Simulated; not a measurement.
# CdAg3: one candidate of a structure search, part 2 of 4

The task: take a trial cell of CdAg3 to zero force and stress.

DFT PBE, scalar-relativistic, plane waves, PAW. Earlier steps stand in the parts before.

### 3 Rough relaxation on the coarse mesh

input.yaml

```yaml
crystal:
  lattice:
    - [6.967233, 0.0, 0.0]
    - [-3.483616, 6.033801, 0.0]
    - [0.0, 0.0, 14.0]
  atoms:
    - { symbol: Cd, position: [0.0, 0.0, 0.5] }
    - { symbol: Ag, position: [0.47957634, 0.0, 0.5] }
    - { symbol: Ag, position: [0.0, 0.47957634, 0.5] }
    - { symbol: Ag, position: [0.52042366, 0.52042366, 0.5] }
  periodic: [true, true, false]
basis:
  ecutwfc: 420
kpoints:
  mp_grid: { grid: [3, 3, 1] }
hamiltonian:
  xc: pbe
scf:
  occupations: { method: gaussian, width: 0.1 }
  lower_state_search: "off"
output:
  forces: true
  stress: true
  eigenvalues: true
relax:
  adjacent_minimum: "off"
  f_tol: 0.04
  max_steps: 70
  cell: { stress_2d_tol: 0.16 }
```

The run is started by

```console
$ dft run input.yaml --threads 1 --pin off --max-ram 2560MiB --backend cpu --events-out ev --progress --plain --runs-dir out
```

The program printed:

```text
Warning: crystal.periodic: the lattice vector that does not repeat stood 0.000° off the slab's normal, 14.000 Å along it as the deck builds it. The run solves the slab on a vector along the normal, 23.800 Å long, with every atom where it was (on the deck's vector they left 14.00 Å outside them, and the widest stretch free of ions among them is 0.00 Å). A fractional position that the run reports is one of the run's cell, which starts as this one, and not of the deck's: it goes into a deck with that cell's vectors. The slab on that cell runs as it stands in a deck that lists each atom with its symbol and moment, types crystal.periodic and leaves out crystal.checkpoint, crystal.saddle_side, crystal.structure_sha256, crystal.space_group, crystal.setting, crystal.reduce_to_primitive, crystal.supercell, crystal.defects and each atom's wyckoff. Where those keys changed the vectors of the plane, lay the indices of each lattice_plane and lattice_line anew on these rows. Along the normal they count this vector already. An outside_sphere can name other atoms there (type this run's as sites). In the order of the run's atom list the slab is: crystal.lattice: [[6.967233, 0.0, 0.0], [-3.483616, 6.033801, 0.0], [0.0, -0.0, 23.8]]; position: [0.0, 0.0, 0.2941176470588235]; position: [0.47957634, 0.0, 0.2941176470588235]; position: [-5.551115123125783e-17, 0.47957633999999993, 0.2941176470588235]; position: [0.52042366, 0.52042366, 0.2941176470588235];
Warning: RAYON_NUM_THREADS=1 ignored (pool sized by the plan → 1); use --threads N
crystal.periodic: the lattice vector that does not repeat stood 0.000° off the slab's normal, 14.000 Å along it as the deck builds it. The run solves the slab on a vector along the normal, 23.800 Å long, with every atom where it was (on the deck's vector they left 14.00 Å outside them, and the widest stretch free of ions among them is 0.00 Å). A fractional position that the run reports is one of the run's cell, which starts as this one, and not of the deck's: it goes into a deck with that cell's vectors. The slab on that cell runs as it stands in a deck that lists each atom with its symbol and moment, types crystal.periodic and leaves out crystal.checkpoint, crystal.saddle_side, crystal.structure_sha256, crystal.space_group, crystal.setting, crystal.reduce_to_primitive, crystal.supercell, crystal.defects and each atom's wyckoff. Where those keys changed the vectors of the plane, lay the indices of each lattice_plane and lattice_line anew on these rows. Along the normal they count this vector already. An outside_sphere can name other atoms there (type this run's as sites). In the order of the run's atom list the slab is: crystal.lattice: [[6.967233, 0.0, 0.0], [-3.483616, 6.033801, 0.0], [0.0, -0.0, 23.8]]; position: [0.0, 0.0, 0.2941176470588235]; position: [0.47957634, 0.0, 0.2941176470588235]; position: [-5.551115123125783e-17, 0.47957633999999993, 0.2941176470588235]; position: [0.52042366, 0.52042366, 0.2941176470588235];
Engine: dft, aarch64-unknown-linux-gnu
Pseudopotentials: kind: paw
Pseudopotential: Cd, paw, valence charge 20, recommended cutoff 420 eV (normal), Cd.paw
Pseudopotential: Ag, paw, valence charge 19, recommended cutoff 420 eV (normal), Ag.paw
Functional definition: PBE
  parameter kappa = 0.804
  parameter beta = 0.06672455060314922
  exchange = pbe_x(kappa = kappa, mu = beta*pi^2/3)
  correlation = pbe_c(beta = beta)
Crystal: 4 atoms, lattice volume = 1000.526 Å³
Basis set: ecut = 420 eV, 19561 PW (Γ), exchange–correlation on 96×96×320 points (8 copies of the dense FFT grid, shifted against one another)
Bands: 47, of which v1, the nominal top of the filled ones, is band 39 counted from 1 (38 counted from 0)
Symmetry: 12 space group operations
Space group: P-62m (ITA 189), of the structure as read, at distance tolerance 1.0e-4 Å
k-points: 3 of 9 (time reversal used)
Non-local potential: Cd, projectors of the file, l = 0: 3, l = 1: 2, l = 2: 2, l = 3: 1
Non-local potential: Ag, projectors of the file, l = 0: 3, l = 1: 2, l = 2: 2, l = 3: 1
PAW form: soft (Blöchl's): semilocal exchange-correlation on the pseudo side does not see the compensation charge
PAW one-centre angular grid: Cd, 590 points (default); XC on 64 Gauss nodes
PAW one-centre angular grid: Ag, 590 points (default); XC on 64 Gauss nodes
Initial density: superposition of atomic densities (neutral atoms: chi_scale 0, normalization atom), corrected by the library's trained network
Initial wavefunctions: pseudopotential atomic-orbital guess
Functional: x = pbe(κ = 0.804, μ = 0.2195149727645171), c = pbe(β = 0.06672455060314922)
SCF iter   1: F=—  HF=-31021.842981 eV  |F-HF|=—  |Δ(HF+E_count)|=         —  Δρ=8.92e-4  dr2=2.34e-2  ethr=1.77e-3  ⟨swp⟩=17.0  Hψ=806  notcnv=0
preconditioner: auto → LDOS  [insulator: Δε(μ)=0.264 eV  Ē_g=7.481 eV  σ=0.100 eV  W_gap=0.58  n_scr=78 (ndim 8)  ℏωp=7.9 eV  f_vac=0.815  D(μ)=7.37/eV (n_scr^D=26)  ε∞_Penn≈2.1  β→1.0]
SCF iter   2: F=—  HF=-31021.841999 eV  |F-HF|=—  |Δ(HF+E_count)|=   9.82e-4  Δρ=5.68e-4  dr2=9.31e-3  ethr=3.04e-5  ⟨swp⟩=3.3  Hψ=335  notcnv=0  defer=8
SCF iter   3: F=—  HF=-31021.842695 eV  |F-HF|=—  |Δ(HF+E_count)|=   6.96e-4  Δρ=9.07e-4  dr2=8.18e-3  ethr=1.21e-5  ⟨swp⟩=2.7  Hψ=254  notcnv=0  defer=8
SCF iter   4: F=—  HF=-31021.840477 eV  |F-HF|=—  |Δ(HF+E_count)|=   2.22e-3  Δρ=2.86e-4  dr2=1.93e-3  ethr=1.06e-5  ⟨swp⟩=2.3  Hψ=232  notcnv=0  defer=8
SCF iter   5: F=—  HF=-31021.840141 eV  |F-HF|=—  |Δ(HF+E_count)|=   3.36e-4  Δρ=1.11e-4  dr2=2.46e-4  ethr=2.50e-6  ⟨swp⟩=3.0  Hψ=191  notcnv=0  defer=8
SCF iter   6: F=—  HF=-31021.840081 eV  |F-HF|=—  |Δ(HF+E_count)|=   5.99e-5  Δρ=7.06e-5  dr2=4.61e-5  ethr=3.19e-7  ⟨swp⟩=3.0  Hψ=321  notcnv=0  defer=8
SCF iter   7: F=—  HF=-31021.840031 eV  |F-HF|=—  |Δ(HF+E_count)|=   5.06e-5  Δρ=2.30e-5  dr2=8.55e-6  ethr=5.99e-8  ⟨swp⟩=2.7  Hψ=242  notcnv=0  defer=8
SCF iter   8: F=—  HF=-31021.840033 eV  |F-HF|=—  |Δ(HF+E_count)|=   2.01e-6  Δρ=5.58e-6  dr2=5.34e-7  ethr=1.11e-8  ⟨swp⟩=3.0  Hψ=247  notcnv=0  defer=8
SCF iter   9: F=—  HF=-31021.840034 eV  |F-HF|=—  |Δ(HF+E_count)|=   1.09e-6  Δρ=3.14e-6  dr2=1.38e-7  ethr=6.94e-10  ⟨swp⟩=3.0  Hψ=261  notcnv=0  defer=8
SCF iter  10: F=-31021.840034 eV  HF=-31021.840034 eV  |F-HF|=2.90e-8  |Δ(HF+E_count)|=   5.85e-8  Δρ=9.01e-7  dr2=8.78e-9  ethr=1.30e-10  ⟨swp⟩=42.3  Hψ=872  notcnv=0
SCF 1 converged in 10 iterations: F = -31021.840034 eV  dr2 = 8.78e-9
relax step   1: F+E_penalty+E_count = -31021.84003410 eV  Δ(F+E_penalty+E_count) = +0.000e0 eV  max|allowed force component| = 4.066e-2 eV/Å  Δτ_max = 0.0000 Å  P = -2.924 N/m  Ω = 1000.526 Å³  fix = [c, alpha, beta]  reactions: c -0.000 N/m  (10 SCF iters, dr2 threshold 1.00e-7 eV, accepted)
Crystal: 4 atoms, lattice volume = 921.187 Å³
Basis set: ecut = 420 eV, 18031 PW (Γ), exchange–correlation on 96×96×320 points (8 copies of the dense FFT grid, shifted against one another)
Initial density: handed on by an earlier stage of this run
Initial wavefunctions: those handed on with the density
iter 1 solved again at ethr=3.02e-5 eV; its pass at ethr=3.10e-3 eV (dr2=2.32e-2 eV) is discarded
SCF iter   1: F=—  HF=-31022.485258 eV  |F-HF|=—  |Δ(HF+E_count)|=         —  Δρ=1.50e-3  dr2=2.54e-2  ethr=3.02e-5  ⟨swp⟩=3.3  Hψ=846  notcnv=0
preconditioner: auto → LDOS  [insulator: Δε(μ)=0.212 eV  Ē_g=7.592 eV  σ=0.100 eV  W_gap=0.58  n_scr=78 (ndim 8)  ℏωp=8.2 eV  f_vac=0.815  D(μ)=7.52/eV (n_scr^D=38)  ε∞_Penn≈2.2  β→1.0]
SCF iter   2: F=—  HF=-31022.493775 eV  |F-HF|=—  |Δ(HF+E_count)|=   8.52e-3  Δρ=2.57e-3  dr2=5.57e-2  ethr=3.02e-5  ⟨swp⟩=2.7  Hψ=280  notcnv=0  recentre
SCF iter   3: F=—  HF=-31022.479918 eV  |F-HF|=—  |Δ(HF+E_count)|=   1.39e-2  Δρ=3.81e-4  dr2=2.91e-3  ethr=3.02e-5  ⟨swp⟩=2.7  Hψ=298  notcnv=0  defer=5
SCF iter   4: F=—  HF=-31022.479671 eV  |F-HF|=—  |Δ(HF+E_count)|=   2.48e-4  Δρ=1.76e-4  dr2=9.60e-4  ethr=3.78e-6  ⟨swp⟩=2.3  Hψ=216  notcnv=0  defer=5
SCF iter   5: F=—  HF=-31022.479449 eV  |F-HF|=—  |Δ(HF+E_count)|=   2.22e-4  Δρ=5.98e-5  dr2=9.35e-5  ethr=1.25e-6  ⟨swp⟩=3.0  Hψ=211  notcnv=0  defer=5
SCF iter   6: F=—  HF=-31022.479346 eV  |F-HF|=—  |Δ(HF+E_count)|=   1.02e-4  Δρ=2.05e-5  dr2=8.47e-6  ethr=1.21e-7  ⟨swp⟩=2.3  Hψ=200  notcnv=0  defer=5
SCF iter   7: F=—  HF=-31022.479348 eV  |F-HF|=—  |Δ(HF+E_count)|=   1.72e-6  Δρ=1.29e-5  dr2=2.57e-6  ethr=1.10e-8  ⟨swp⟩=3.0  Hψ=243  notcnv=0  defer=5
SCF iter   8: F=-31022.479348 eV  HF=-31022.479348 eV  |F-HF|=1.41e-7  |Δ(HF+E_count)|=   2.30e-7  Δρ=3.69e-6  dr2=2.53e-7  ethr=5.19e-10  ⟨swp⟩=13.3  Hψ=823  notcnv=0
SCF 2 converged in 8 iterations: F = -31022.479348 eV  dr2 = 2.53e-7
relax step   2: F+E_penalty+E_count = -31022.47934830 eV  Δ(F+E_penalty+E_count) = -6.393e-1 eV  max|allowed force component| = 1.170e-2 eV/Å  Δτ_max = 0.0113 Å  P = -3.162 N/m  Ω = 921.187 Å³  energy of the carried Pulay correction = +3.082e-3 eV  fix = [c, alpha, beta]  reactions: c -0.000 N/m  (8 SCF iters, dr2 threshold 4.00e-7 eV, accepted)
Crystal: 4 atoms, lattice volume = 842.307 Å³
Basis set: ecut = 420 eV, 16543 PW (Γ), exchange–correlation on 96×96×320 points (8 copies of the dense FFT grid, shifted against one another)
iter 1 solved again at ethr=4.74e-5 eV; its pass at ethr=3.10e-3 eV (dr2=3.65e-2 eV) is discarded
SCF iter   1: F=—  HF=-31023.155796 eV  |F-HF|=—  |Δ(HF+E_count)|=         —  Δρ=2.00e-3  dr2=3.96e-2  ethr=4.74e-5  ⟨swp⟩=3.0  Hψ=880  notcnv=0
preconditioner: auto → LDOS  [insulator: Δε(μ)=0.164 eV  Ē_g=7.827 eV  σ=0.100 eV  W_gap=0.55  n_scr=78 (ndim 8)  ℏωp=8.6 eV  f_vac=0.816  D(μ)=8.17/eV (n_scr^D=40)  ε∞_Penn≈2.2  β→1.0]
SCF iter   2: F=—  HF=-31023.169830 eV  |F-HF|=—  |Δ(HF+E_count)|=   1.40e-2  Δρ=3.47e-3  dr2=9.13e-2  ethr=4.74e-5  ⟨swp⟩=3.0  Hψ=303  notcnv=0  recentre
SCF iter   3: F=—  HF=-31023.147173 eV  |F-HF|=—  |Δ(HF+E_count)|=   2.27e-2  Δρ=4.69e-4  dr2=3.39e-3  ethr=4.74e-5  ⟨swp⟩=3.0  Hψ=301  notcnv=0  defer=7
SCF iter   4: F=—  HF=-31023.146900 eV  |F-HF|=—  |Δ(HF+E_count)|=   2.74e-4  Δρ=2.17e-4  dr2=1.13e-3  ethr=4.40e-6  ⟨swp⟩=3.0  Hψ=243  notcnv=0  defer=7
SCF iter   5: F=—  HF=-31023.146775 eV  |F-HF|=—  |Δ(HF+E_count)|=   1.25e-4  Δρ=1.88e-4  dr2=3.84e-4  ethr=1.47e-6  ⟨swp⟩=2.3  Hψ=235  notcnv=0  defer=7
SCF iter   6: F=—  HF=-31023.146532 eV  |F-HF|=—  |Δ(HF+E_count)|=   2.43e-4  Δρ=6.17e-5  dr2=8.39e-5  ethr=4.98e-7  ⟨swp⟩=2.7  Hψ=225  notcnv=0  defer=7
SCF iter   7: F=—  HF=-31023.146530 eV  |F-HF|=—  |Δ(HF+E_count)|=   1.48e-6  Δρ=2.47e-5  dr2=7.95e-6  ethr=1.09e-7  ⟨swp⟩=2.7  Hψ=201  notcnv=0  defer=7
SCF iter   8: F=—  HF=-31023.146535 eV  |F-HF|=—  |Δ(HF+E_count)|=   4.83e-6  Δρ=1.10e-5  dr2=1.51e-6  ethr=1.03e-8  ⟨swp⟩=3.0  Hψ=242  notcnv=0  defer=7
SCF iter   9: F=—  HF=-31023.146535 eV  |F-HF|=—  |Δ(HF+E_count)|=   9.49e-8  Δρ=7.08e-6  dr2=4.71e-7  ethr=5.19e-10  ⟨swp⟩=14.0  Hψ=751  notcnv=0
SCF iter  10: F=-31023.146535 eV  HF=-31023.146535 eV  |F-HF|=1.07e-7  |Δ(HF+E_count)|=   9.31e-8  Δρ=1.74e-6  dr2=2.12e-8  ethr=5.19e-10  ⟨swp⟩=8.7  Hψ=579  notcnv=0
SCF 3 converged in 10 iterations: F = -31023.146535 eV  dr2 = 2.12e-8
relax step   3: F+E_penalty+E_count = -31023.14653502 eV  Δ(F+E_penalty+E_count) = -6.672e-1 eV  max|allowed force component| = 1.024e-1 eV/Å  Δτ_max = 0.0078 Å  P = -3.188 N/m  Ω = 842.307 Å³  energy of the carried Pulay correction = +6.620e-3 eV  fix = [c, alpha, beta]  reactions: c -0.000 N/m  (10 SCF iters, dr2 threshold 4.00e-7 eV, accepted)
[... 15 lines left out ...]
relax step   4: F+E_penalty+E_count = -31023.86526940 eV  Δ(F+E_penalty+E_count) = -7.187e-1 eV  max|allowed force component| = 1.037e-1 eV/Å  Δτ_max = 0.0805 Å  P = -2.612 N/m  Ω = 754.513 Å³  energy of the carried Pulay correction = +1.127e-2 eV  fix = [c, alpha, beta]  reactions: c -0.000 N/m  (10 SCF iters, dr2 threshold 4.00e-7 eV, accepted)
[... 15 lines left out ...]
relax step   5: F+E_penalty+E_count = -31024.31046516 eV  Δ(F+E_penalty+E_count) = -4.452e-1 eV  max|allowed force component| = 6.235e-2 eV/Å  Δτ_max = 0.0895 Å  P = -0.931 N/m  Ω = 672.065 Å³  energy of the carried Pulay correction = +1.654e-2 eV  fix = [c, alpha, beta]  reactions: c -0.000 N/m  (10 SCF iters, dr2 threshold 4.00e-7 eV, accepted)
[... 15 lines left out ...]
relax step   6: F+E_penalty+E_count = -31024.31263528 eV  Δ(F+E_penalty+E_count) = -2.170e-3 eV  max|allowed force component| = 7.256e-3 eV/Å  Δτ_max = 0.0264 Å  P = +1.131 N/m  Ω = 632.635 Å³  energy of the carried Pulay correction = +1.946e-2 eV  fix = [c, alpha, beta]  (10 SCF iters, dr2 threshold 4.00e-7 eV, rejected (line search))
[... 18 lines left out ...]
relax step   7: F+E_penalty+E_count = -31024.33890025 eV  Δ(F+E_penalty+E_count) = -2.844e-2 eV  max|allowed force component| = 1.595e-2 eV/Å  Δτ_max = 0.0188 Å  P = -0.003 N/m  Ω = 652.201 Å³  energy of the carried Pulay correction = +1.797e-2 eV  fix = [c, alpha, beta]  reactions: c -0.000 N/m  (13 SCF iters, accepted)
Basis set: ecut = 420 eV, 12751 PW (Γ), exchange–correlation on 80×80×320 points (8 copies of the dense FFT grid, shifted against one another)
Initial wavefunctions: pseudopotential atomic-orbital guess (no wavefunctions were taken with the density)
iter 1 solved again at ethr=3.47e-7 eV; its pass at ethr=3.10e-3 eV (dr2=2.67e-4 eV) is discarded
SCF iter   1: F=—  HF=-31024.331476 eV  |F-HF|=—  |Δ(HF+E_count)|=         —  Δρ=2.28e-4  dr2=4.49e-5  ethr=3.47e-7  ⟨swp⟩=6.3  Hψ=1672  notcnv=0
preconditioner: auto → LDOS  [insulator: Δε(μ)=0.449 eV  Ē_g=8.925 eV  σ=0.100 eV  W_gap=0.63  n_scr=80 (ndim 8)  ℏωp=9.8 eV  f_vac=0.816  D(μ)=8.71/eV (n_scr^D=52)  ε∞_Penn≈2.2  β→1.0]
SCF iter   2: F=—  HF=-31024.331560 eV  |F-HF|=—  |Δ(HF+E_count)|=   8.42e-5  Δρ=1.17e-4  dr2=6.39e-5  ethr=5.83e-8  ⟨swp⟩=3.0  Hψ=311  notcnv=0
SCF iter   3: F=—  HF=-31024.331519 eV  |F-HF|=—  |Δ(HF+E_count)|=   4.10e-5  Δρ=6.15e-5  dr2=2.05e-5  ethr=5.83e-8  ⟨swp⟩=2.3  Hψ=278  notcnv=0
SCF iter   4: F=—  HF=-31024.331498 eV  |F-HF|=—  |Δ(HF+E_count)|=   2.08e-5  Δρ=2.19e-5  dr2=2.36e-6  ethr=2.66e-8  ⟨swp⟩=3.0  Hψ=247  notcnv=0
SCF iter   5: F=—  HF=-31024.331577 eV  |F-HF|=—  |Δ(HF+E_count)|=   7.87e-5  Δρ=2.48e-6  dr2=4.73e-8  ethr=3.07e-9  ⟨swp⟩=3.0  Hψ=306  notcnv=0
SCF iter   6: F=—  HF=-31024.331577 eV  |F-HF|=—  |Δ(HF+E_count)|=   3.37e-8  Δρ=8.82e-7  dr2=9.29e-9  ethr=6.15e-11  ⟨swp⟩=3.0  Hψ=306  notcnv=0
SCF iter   7: F=—  HF=-31024.331577 eV  |F-HF|=—  |Δ(HF+E_count)|=   7.16e-9  Δρ=4.53e-7  dr2=2.81e-9  ethr=1.21e-11  ⟨swp⟩=3.0  Hψ=268  notcnv=0
SCF iter   8: F=—  HF=-31024.331577 eV  |F-HF|=—  |Δ(HF+E_count)|=   1.02e-9  Δρ=1.81e-7  dr2=4.54e-10  ethr=3.65e-12  ⟨swp⟩=2.7  Hψ=233  notcnv=0
SCF iter   9: F=-31024.331577 eV  HF=-31024.331577 eV  |F-HF|=3.31e-10  |Δ(HF+E_count)|=   1.07e-9  Δρ=1.27e-7  dr2=1.27e-10  ethr=1.00e-12  ⟨swp⟩=11.3  Hψ=675  notcnv=0
SCF 8 converged in 9 iterations: F = -31024.331577 eV  dr2 = 1.27e-10
relax step   8: F+E_penalty+E_count = -31024.33157683 eV  Δ(F+E_penalty+E_count) = +7.323e-3 eV  max|allowed force component| = 1.597e-2 eV/Å  Δτ_max = 0.0000 Å  P = -0.028 N/m  Ω = 652.201 Å³  fix = [c, alpha, beta]  reactions: c -0.000 N/m  stress off target by 2.83e-2 N/m on what of the cell is left free  SCF on the basis re-selected at this cell (its energy is not comparable with the rows above)  (9 SCF iters)
basis re-selected at this cell: Δ(F+E_penalty+E_count) = +7.323e-3 eV, ΔP = -0.025 N/m vs the last step (what re-selecting the basis moved, of the pressure what is left beyond the Pulay correction that the steps carried, after the strain that the cell walked since its last selection, with what the two solves' SCF thresholds leave and, on support functions, any second-order correction that the steps lacked; it is no measure of the basis error at this ecutwfc). The dense FFT grid was sized anew with the basis: this SCF ran on 40×40×160 points, the steps before it on 48×48×160, so part of this shift can come from that change (see relax.cell in the input reference). This SCF's stress stands 2.83e-2 N/m from its target on what of the cell is left free (relax.cell.stress_2d_tol is 1.60e-1 N/m) and its largest allowed force component is 1.60e-2 eV/Å (relax.f_tol is 4.00e-2 eV/Å): within both
SCF converged after 9 iterations
Free energy (F): -31024.331577 eV
Harris-Foulkes:  -31024.331577 eV  (|F-HF|=3.31e-10)
Internal energy: -31024.288008 eV  (E = F + TS)
E sigma→0 (E₀):  -31024.309792 eV
Entropy (-TS):   -0.043569 eV (-10.892 meV/atom)
Fermi energy:    -3.581447 eV
--- Per-component energies (eV) ---
  E_band       = -2690.157446
  E_kinetic    = 2086.678283
  E_local      = -115872.459906  (includes V_loc(G=0)·N_el)
  E_nonlocal   = 272.175232
  E_hartree    = 56761.015857
  E_xc         = -728.858128
  E_vxc        = -922.570787  (∫ρ·V_xc dr)
  E_paw        = -15789.526907  (= ΣΔE_a)
  E_vpaw       = -1776.012503  (= ΣTr[D̂ρ^β])
  E_aug_tail   = 0.000931  (compensation charges beyond the density's cutoff)
  E_ewald      = 42246.686632
  E_smearing   = -0.043569  (= −TS)
  E_closure    = -0.000000  (closes the sum)
  Σ components = -31024.331577   (vs F -31024.331577, Δ=0.00e0)
--- Forces (eV/Å), atoms counted from 1 ---
  atom   1  Cd    -0.00000000    -0.00000000     0.00000000
  atom   2  Ag    -0.01596671     0.00000000    -0.00000000
  atom   3  Ag     0.00798335    -0.01382758    -0.00000000
  atom   4  Ag     0.00798336     0.01382758     0.00000000
  max |Σ_I F_I| component: 3.17e-18 eV/Å
--- 2D stress c σ (N/m, compression-positive) ---
       -0.028255      -0.000000      -0.000000
       -0.000000      -0.028255       0.000000
       -0.000000       0.000000      -0.000000
  P = ½ c Tr σ = -0.0283 N/m
--- Band table (eV) ---
  k-point 0: bands = ["-107.0337", "-96.0879", "-96.0751", "-96.0751", "-68.1033", "-68.0809", "-68.0809", "-59.6787", "-59.6787", "-59.6679", "-59.6124", "-59.5222", "-59.5222", "-59.4633", "-59.4481", "-59.4481", "-13.2535", "-13.2535", "-13.1615", "-12.9392", "-12.9392", "-10.4614", "-10.1778", "-9.4715", "-9.4715", "-9.1681", "-8.6420", "-8.6420", "-7.9904", "-7.9371", "-7.9371", "-7.8872", "-7.6140", "-7.6140", "-7.5698", "-7.5698", "-6.9076", "-4.0062", "-3.5029", "-3.5029", "-2.6429", "-1.0877 (-1.0877°)", "-0.4549 (-0.4628°)", "-0.0376", "-0.0376", "-0.0039", "0.7416"]
  k-point 1: bands = ["-107.0337", "-96.0852", "-96.0778", "-96.0751", "-68.1033", "-68.0809", "-68.0807", "-59.6780", "-59.6612", "-59.6356", "-59.6257", "-59.5561", "-59.5266", "-59.4601", "-59.4513", "-59.4481", "-13.1935", "-13.1039", "-13.0187", "-12.9266", "-12.9074", "-9.9408", "-9.7721", "-9.3789", "-9.0567", "-8.9650", "-8.6965", "-8.5053", "-8.4684", "-8.2764", "-8.0819", "-8.0779", "-8.0739", "-7.7635", "-7.7304", "-7.6566", "-7.5958", "-6.2211", "-3.5575", "-3.3976", "-2.9580", "-0.4953 (-0.4952°)", "0.2122 (0.2055°)", "0.7263 (0.6418°)", "1.4203", "1.5658", "1.5850"]
  k-point 2: bands = ["-107.0337", "-96.0815", "-96.0815", "-96.0751", "-68.1033", "-68.0807", "-68.0807", "-59.6684", "-59.6486", "-59.6486", "-59.5925", "-59.5925", "-59.5332", "-59.4557", "-59.4557", "-59.4481", "-13.0732", "-13.0732", "-12.9903", "-12.9058", "-12.9058", "-9.3309", "-9.1640", "-9.1640", "-9.0592", "-9.0592", "-9.0515", "-8.7336", "-8.6369", "-8.6369", "-8.1590", "-8.1590", "-8.0476", "-8.0476", "-7.8152", "-7.7814", "-6.9226", "-6.5257", "-6.5257", "-1.5586", "-1.0375", "-1.0375", "0.7241 (0.7241°)", "0.7241 (0.7241°)", "0.9247 (0.9246°)", "1.4949", "1.6186"]
  ° read free of the cell's end (the report's vacuum.weakly_bound_levels)
--- Relaxed structure (7 steps of the walk, 6 accepted, 1 SCFs on fresh bases) ---
  F+E_penalty+E_count = -31024.33157683 eV   max|allowed force component| = 1.597e-2 eV/Å   (the final SCF, on the basis selected at the relaxed cell)
  cell:  # Å, volume = 652.2011 Å³
    - [5.625187182845467, -2.3306980516284702e-7, -5.686282765309975e-84]
    - [-2.8125933895783617, 4.871555117921697, 1.9603691938885013e-82]
    - [-1.94242545463488e-83, 7.620423690214253e-82, 23.8]
  atoms:
    - { symbol: Cd, position: [-5.18860887518253e-19, -1.4734423490930338e-18, 0.29411764705882354] }
    - { symbol: Ag, position: [0.500781471739967, -3.872131709034229e-19, 0.29411764705882354] }
    - { symbol: Ag, position: [-5.551115123125783e-17, 0.5007814717399671, 0.29411764705882354] }
    - { symbol: Ag, position: [0.4992185282600328, 0.4992185282600329, 0.29411764705882354] }
```

Run time: 4.5 min. Hardware: 1 thread of Arm Neoverse N1, shared host; peak memory 0.85 GiB.

The steps of the relaxation:

| step | energy from step 1 (eV/cell) | largest force component (eV/Å) | area (Å²) |
| --- | --- | --- | --- |
| 1 | 0.0000 | 0.0407 | 42.039 |
| 2 | -0.6393 | 0.0117 | 38.705 |
| 3 | -1.3065 | 0.1024 | 35.391 |
| 4 | -2.0252 | 0.1037 | 31.702 |
| 5 | -2.4704 | 0.0623 | 28.238 |
| 6 | -2.4726 | 0.0073 | 26.581 |
| 7 | -2.4989 | 0.0160 | 27.403 |
| 8 | -2.4915 | 0.0160 | 27.403 |

Step 1 is the start. The plane-wave basis is chosen anew at step 8, where the geometry repeats and the energy can jump. Not accepted: step 6. The program itself set the box along c to 23.8 Å, to cut off the images.

|  | before | after |
| --- | --- | --- |
| a (Å) | 6.967 | 5.625 |
| b (Å) | 6.967 | 5.625 |
| γ (°) | 120.0 | 120.0 |
| area (Å²/atom) | 10.51 | 6.85 |
| thickness between outermost nuclei (Å) | 0.00 | 0.00 |
| shortest distance (Å) | 3.341 | 2.808 |
| layer group | p-62m (No. 79) | p6/mmm (No. 80) |

(Part 2 of 4 ends here.)
